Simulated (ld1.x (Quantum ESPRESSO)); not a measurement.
**Yb: generating and testing a PAW potential**

Task: generate the file, and judge it by its errors in other configurations, its logarithmic derivatives, its ghosts and its cutoff.

The numbers are computed with ld1.x (Quantum ESPRESSO) 7.5 (LDA (PW92), scalar-relativistic, spin-unpolarised reference atom).

## Step 1: The design

The settings as typed:

```
element                 : ytterbium (Yb, Z = 70)
type                    : PAW
frozen core             : [Kr] 4d10
valence charge          : 24
reference configuration : 4f14 5s2 5p6 5d0 6s2 6p0
partial waves           : 5s (bound): rcut 1.55, rcutus 1.90 bohr; 6s (bound): rcut 1.55, rcutus 1.90 bohr; 5p (bound): rcut 1.95, rcutus 2.30 bohr; 6p (bound, empty): rcut 1.95, rcutus 2.30 bohr; 5d (bound, empty): rcut 2.85, rcutus 3.95 bohr; 5d channel at 1.45 Ry: rcut 2.85, rcutus 3.95 bohr; 4f (bound): rcut 1.15, rcutus 1.35 bohr; 4f channel at 4.35 Ry: rcut 1.15, rcutus 1.35 bohr
local potential         : all-electron potential smoothed inside 1.15 bohr (lloc = -1)
core correction         : Bessel-smoothed model core inside 1.05 bohr
augmentation charge     : PSQ, inside the norm-conserving radii
```

The outer shells as boxes (Hund's rule for the drawing; the calculation is spin-unpolarised):

```
[Kr] core
4d [↑↓][↑↓][↑↓][↑↓][↑↓]
4f [↑↓][↑↓][↑↓][↑↓][↑↓][↑↓][↑↓]
5s [↑↓]
5p [↑↓][↑↓][↑↓]
5d [  ][  ][  ][  ][  ]
6s [↑↓]
6p [  ][  ][  ]
```

An earlier all-electron run gives the scale for the radii.

All-electron outer shells of the reference configuration (LDA (PW92), scalar-relativistic, ld1.x):

| shell | level (eV) | outermost node (bohr) | outermost maximum (bohr) |
| --- | --- | --- | --- |
| 4p | -337.61 | 0.26 | 0.48 |
| 4d | -177.78 | 0.24 | 0.49 |
| 5s | -55.10 | 0.58 | 1.07 |
| 5p | -27.59 | 0.62 | 1.24 |
| 6s | -4.08 | 1.46 | 3.20 |
| 4f | -3.24 | – | 0.49 |
| 6p | -1.16 | 1.81 | 4.66 |
| 5d | -0.83 | 0.70 | 2.12 |

## Step 2: Generating the potential

Input file Yb.in:

```
 &input
   title='Yb', zed=70., rel=1, dft='PW', iswitch=3,
   config='[Xe] 4f14 5d0 6s2 6p0',
   nld=4, rlderiv=4.30, eminld=-6.0, emaxld=5.0, deld=0.02
 /
 &inputp
   pseudotype=3, lpaw=.true., tm=.true., lloc=-1, rcloc=1.15,
   nlcc=.true., new_core_ps=.true., rcore=1.05,
   which_augfun='PSQ', rmatch_augfun_nc=.true.,
   file_pseudopw='Yb.UPF', file_wfcaegen='ae.wfc', file_wfcncgen='nc.wfc', file_beta='beta', file_chi='chi', file_wfcusgen='us.wfc'
 /
8
5S  1  0   2.00   0.00  1.55  1.90  0.0
6S  2  0   2.00   0.00  1.55  1.90  0.0
5P  2  1   6.00   0.00  1.95  2.30  0.0
6P  3  1   0.00   0.00  1.95  2.30  0.0
5D  3  2   0.00   0.00  2.85  3.95  0.0
5D  3  2   0.00   1.45  2.85  3.95  0.0
4F  4  3  14.00   0.00  1.15  1.35  0.0
4F  4  3   0.00   4.35  1.15  1.35  0.0
 &test
   configts(1)='4f14 5s2 5p6 5d0 6s2 6p0'
 /
```

On the command line:

```sh
$ ld1.x < Yb.in > Yb.out
```

Output in Yb.out (without the banner and most projector matrices):

```text
     Program LD1 v.7.5
     --------------------------- All-electron run ----------------------------

     Yb
     scalar relativistic calculation

     atomic number is 70.00
     dft =PW   lsd =0 sic =0 latt =0  beta=0.20 tr2=1.0E-14
     Exchange-correlation= PW
                           (   1   4   0   0   0   0   0)
     mesh =1269 r(mesh) =  99.63413 a.u. xmin = -7.00 dx = 0.01250
     1 Ry =  13.60569312 eV, c = 137.03599908

     n l     nl                  e(Ry)          e(Ha)          e(eV)
     1 0     1S 1( 2.00)     -4497.5236     -2248.7618    -61191.9253
     2 0     2S 1( 2.00)      -762.0749      -381.0374    -10368.5572
     2 1     2P 1( 6.00)      -671.8919      -335.9460     -9141.5555
     3 0     3S 1( 2.00)      -171.7298       -85.8649     -2336.5028
     3 1     3P 1( 6.00)      -144.5492       -72.2746     -1966.6917
     4 0     4S 1( 2.00)       -33.7396       -16.8698      -459.0508
     4 1     4P 1( 6.00)       -24.8136       -12.4068      -337.6056
     3 2     3D 1(10.00)      -111.4019       -55.7009     -1515.6996
     5 0     5S 1( 2.00)        -4.0499        -2.0250       -55.1017
     5 1     5P 1( 6.00)        -2.0275        -1.0137       -27.5850
     4 2     4D 1(10.00)       -13.0666        -6.5333      -177.7806
     4 3     4F 1(14.00)        -0.2383        -0.1192        -3.2424
     5 2     5D 1( 0.00)        -0.0607        -0.0304        -0.8263
     6 0     6S 1( 2.00)        -0.2998        -0.1499        -4.0786
     6 1     6P 1( 0.00)        -0.0849        -0.0424        -1.1551

     final scf error:  6.4E-15 reached in  34 iterations

     Etot =  -28102.347740 Ry,  -14051.173870 Ha, -382351.919381 eV

     Ekin =   30621.671513 Ry,   15310.835757 Ha,  416629.065523 eV
     Encl =  -69197.461591 Ry,  -34598.730795 Ha, -941479.427292 eV
     Eh   =   11041.732869 Ry,    5520.866435 Ha,  150230.428963 eV
     Exc  =    -568.290531 Ry,    -284.145266 Ha,   -7731.986576 eV

     normalization and overlap integrals

     s(1S/1S) =  1.000000  <r> =   0.0197  <r2> =    0.0005  r(max) =   0.0125
     s(2S/2S) =  1.000000  <r> =   0.0834  <r2> =    0.0082  r(max) =   0.0708
     s(2P/2P) =  1.000000  <r> =   0.0742  <r2> =    0.0067  r(max) =   0.0572
     s(3S/3S) =  1.000000  <r> =   0.2169  <r2> =    0.0538  r(max) =   0.1997
     s(3P/3P) =  1.000000  <r> =   0.2164  <r2> =    0.0543  r(max) =   0.1972
     s(4S/4S) =  1.000000  <r> =   0.4881  <r2> =    0.2691  r(max) =   0.4557
     s(4P/4P) =  1.000000  <r> =   0.5185  <r2> =    0.3061  r(max) =   0.4790
     s(3D/3D) =  1.000000  <r> =   0.1962  <r2> =    0.0451  r(max) =   0.1595
     s(5S/5S) =  1.000000  <r> =   1.2076  <r2> =    1.6459  r(max) =   1.0661
     s(5P/5P) =  1.000000  <r> =   1.4523  <r2> =    2.4136  r(max) =   1.2386
     s(4D/4D) =  1.000000  <r> =   0.5603  <r2> =    0.3648  r(max) =   0.4912
     s(4F/4F) =  1.000001  <r> =   0.7910  <r2> =    0.8855  r(max) =   0.4851
     s(5D/5D) =  1.000000  <r> =   3.7019  <r2> =   18.1484  r(max) =   2.1202
     s(6S/6S) =  1.000000  <r> =   3.8712  <r2> =   17.1430  r(max) =   3.2027
     s(6P/6P) =  1.000000  <r> =   5.7226  <r2> =   37.9885  r(max) =   4.6600

     ------------------------ End of All-electron run ------------------------

     --------------------- Generating PAW atomic setup --------------------

      Generating local potential from pseudized AE potential:
      Matching radius rcloc =   1.1500

      Local pseudo, rcloc= 1.164 Estimated cut-off energy=    18.45 Ry

      Computing core charge for nlcc:

       r > 1.05 : true rho core
      Core charge pseudized with two Bessel functions
      Integrated core pseudo-charge :  10.49
      Wfc-us  5S rcutus= 1.918  Estimated cut-off energy=    14.87 Ry
      Wfc-us  6S rcutus= 1.918  Estimated cut-off energy=    29.83 Ry
      Wfc-us  5P rcutus= 2.285  Estimated cut-off energy=    16.24 Ry
      Wfc-us  6P rcutus= 2.285  Estimated cut-off energy=    29.94 Ry
      Wfc-us  5D rcutus= 3.961  Estimated cut-off energy=     7.26 Ry
      Wfc-us  5D rcutus= 3.961  Estimated cut-off energy=     7.53 Ry
      Wfc-us  4F rcutus= 1.352  Estimated cut-off energy=    87.24 Ry
      Wfc-us  4F rcutus= 1.352  Estimated cut-off energy=    77.18 Ry

     Required augmentation: PSQ   radius:    3.950000

     Q pseudized with Bessel functions
     Expected ecutrho=     435.0649 due to l1=  3   l2=  3

     Estimated PAW energy = -994.300816 Ryd

     The PAW screened D coefficients
    15.92984     7.20213     0.00000     0.00000     0.00000     0.00000
     0.00000     0.00000
     7.20213     3.13715     0.00000     0.00000     0.00000     0.00000
     0.00000     0.00000
     0.00000     0.00000     1.48981     1.24305     0.00000     0.00000
     0.00000     0.00000
     0.00000     0.00000     1.24305     0.59372     0.00000     0.00000
     0.00000     0.00000
     0.00000     0.00000     0.00000     0.00000    -0.06498     0.04522
     0.00000     0.00000
     0.00000     0.00000     0.00000     0.00000     0.04522     0.21957
     0.00000     0.00000
     0.00000     0.00000     0.00000     0.00000     0.00000     0.00000
    -1.77818     0.39857
     0.00000     0.00000     0.00000     0.00000     0.00000     0.00000
     0.39857     1.01092

     The PAW descreened D coefficients (US)
     2.09910     3.96112     0.00000     0.00000     0.00000     0.00000
     0.00000     0.00000
     3.96112    -0.35368     0.00000     0.00000     0.00000     0.00000
     0.00000     0.00000
     0.00000     0.00000    -1.36925     0.18916     0.00000     0.00000
     0.00000     0.00000
     0.00000     0.00000     0.18916    -0.82489     0.00000     0.00000
     0.00000     0.00000
     0.00000     0.00000     0.00000     0.00000     0.89977     1.45722
     0.00000     0.00000
     0.00000     0.00000     0.00000     0.00000     1.45722     2.08400
     0.00000     0.00000
     0.00000     0.00000     0.00000     0.00000     0.00000     0.00000
    16.10714    10.35826
     0.00000     0.00000     0.00000     0.00000     0.00000     0.00000
    10.35826     6.33728

     ------------------- End of pseudopotential generation -------------------

     [... the all-electron block is printed once more ...]


     Computing logarithmic derivative in   4.29639
     Computing logarithmic derivative in   4.29639
     Computing the partial wave expansion
     R is outside the sphere for l=    0 j= 0.00
     R is outside the sphere for l=    0 j= 0.00
     R is outside the sphere for l=    1 j= 0.00
     R is outside the sphere for l=    1 j= 0.00
     R is outside the sphere for l=    2 j= 0.00
     R is outside the sphere for l=    2 j= 0.00
     R is outside the sphere for l=    3 j= 0.00
     R is outside the sphere for l=    3 j= 0.00

     ---------------------- Testing the pseudopotential ----------------------

     Yb
     scalar relativistic calculation

     atomic number is 70.00   valence charge is 24.00
     dft = SLA  PW   NOGX NOGC   lsd =0 sic =0 latt =0  beta=0.20 tr2=1.0E-14
     mesh =1269 r(mesh) =  99.63413 xmin = -7.00 dx = 0.01250

     n l     nl             e AE (Ry)        e PS (Ry)    De AE-PS (Ry)
     4 3     4F   1(14.00)       -0.23831       -0.23858        0.00026
     1 0     5S   1( 2.00)       -4.04990       -4.05015        0.00025
     2 1     5P   1( 6.00)       -2.02746       -2.02769        0.00023
     3 2     5D   1( 0.00)       -0.06073       -0.06085        0.00011
     2 0     6S   1( 2.00)       -0.29977       -0.29985        0.00008
     3 1     6P   1( 0.00)       -0.08490       -0.08496        0.00007

     eps = 6.9E-15  iter = 13

     Etot =  -28102.347740 Ry,  -14051.173870 Ha, -382351.919381 eV
     Etotps =  -994.300832 Ry,    -497.150416 Ha,  -13528.151996 eV

     Ekin =     894.551882 Ry,     447.275941 Ha,   12170.998392 eV
     Encl =   -1800.583606 Ry,    -900.291803 Ha,  -24498.187982 eV
     Ehrt =     480.021006 Ry,     240.010503 Ha,    6531.018502 eV
     Ecxc =    -568.290115 Ry,    -284.145057 Ha,   -7731.980908 eV
     (Ecc =     -26.191970 Ry,     -13.095985 Ha,    -356.359912 eV)

     ---------------------- End of pseudopotential test ----------------------
```

It took 3.6 s on 1 thread of Intel Xeon 6975P-C, shared host. (Generation and the later configuration tests together.)

All-electron and pseudo partial waves u(r) = r·R(r), from the program's wave files:

| r (bohr) | 4f AE | 4f PS | 6p AE | 6p PS |
| --- | --- | --- | --- | --- |
| 0.198 | 0.5276 | 0.0073 | -0.0484 | -0.0344 |
| 0.395 | 1.1036 | 0.0914 | 0.0985 | -0.1225 |
| 0.593 | 1.1027 | 0.3127 | 0.0139 | -0.2280 |
| 0.790 | 0.9215 | 0.5603 | -0.1077 | -0.3077 |
| 0.988 | 0.7332 | 0.6552 | -0.1693 | -0.3327 |
| 1.185 | 0.5785 | 0.5761 | -0.1712 | -0.2968 |
| 1.383 | 0.4578 | 0.4578 | -0.1345 | -0.2162 |
| 1.580 | 0.3659 | 0.3659 | -0.0775 | -0.1184 |
| 1.778 | 0.2951 | 0.2951 | -0.0119 | -0.0251 |
| 1.975 | 0.2407 | 0.2407 | 0.0547 | 0.0527 |
| 2.173 | 0.1981 | 0.1981 | 0.1186 | 0.1186 |
| 2.370 | 0.1646 | 0.1646 | 0.1771 | 0.1771 |
| 2.568 | 0.1379 | 0.1379 | 0.2299 | 0.2299 |
| 2.765 | 0.1165 | 0.1165 | 0.2762 | 0.2762 |
| 2.963 | 0.0990 | 0.0990 | 0.3164 | 0.3164 |
| 3.160 | 0.0847 | 0.0847 | 0.3505 | 0.3505 |
| 3.358 | 0.0729 | 0.0729 | 0.3791 | 0.3791 |
| 3.555 | 0.0630 | 0.0630 | 0.4023 | 0.4023 |
| 3.753 | 0.0547 | 0.0547 | 0.4208 | 0.4208 |
| 3.950 | 0.0476 | 0.0476 | 0.4347 | 0.4347 |
| 4.148 | 0.0416 | 0.0416 | 0.4446 | 0.4446 |
| 4.345 | 0.0365 | 0.0365 | 0.4509 | 0.4509 |
| 4.542 | 0.0321 | 0.0321 | 0.4540 | 0.4540 |
| 4.740 | 0.0282 | 0.0282 | 0.4542 | 0.4542 |
| 4.938 | 0.0249 | 0.0249 | 0.4519 | 0.4519 |
| 5.135 | 0.0220 | 0.0220 | 0.4474 | 0.4474 |

[end of part 1 of 2]
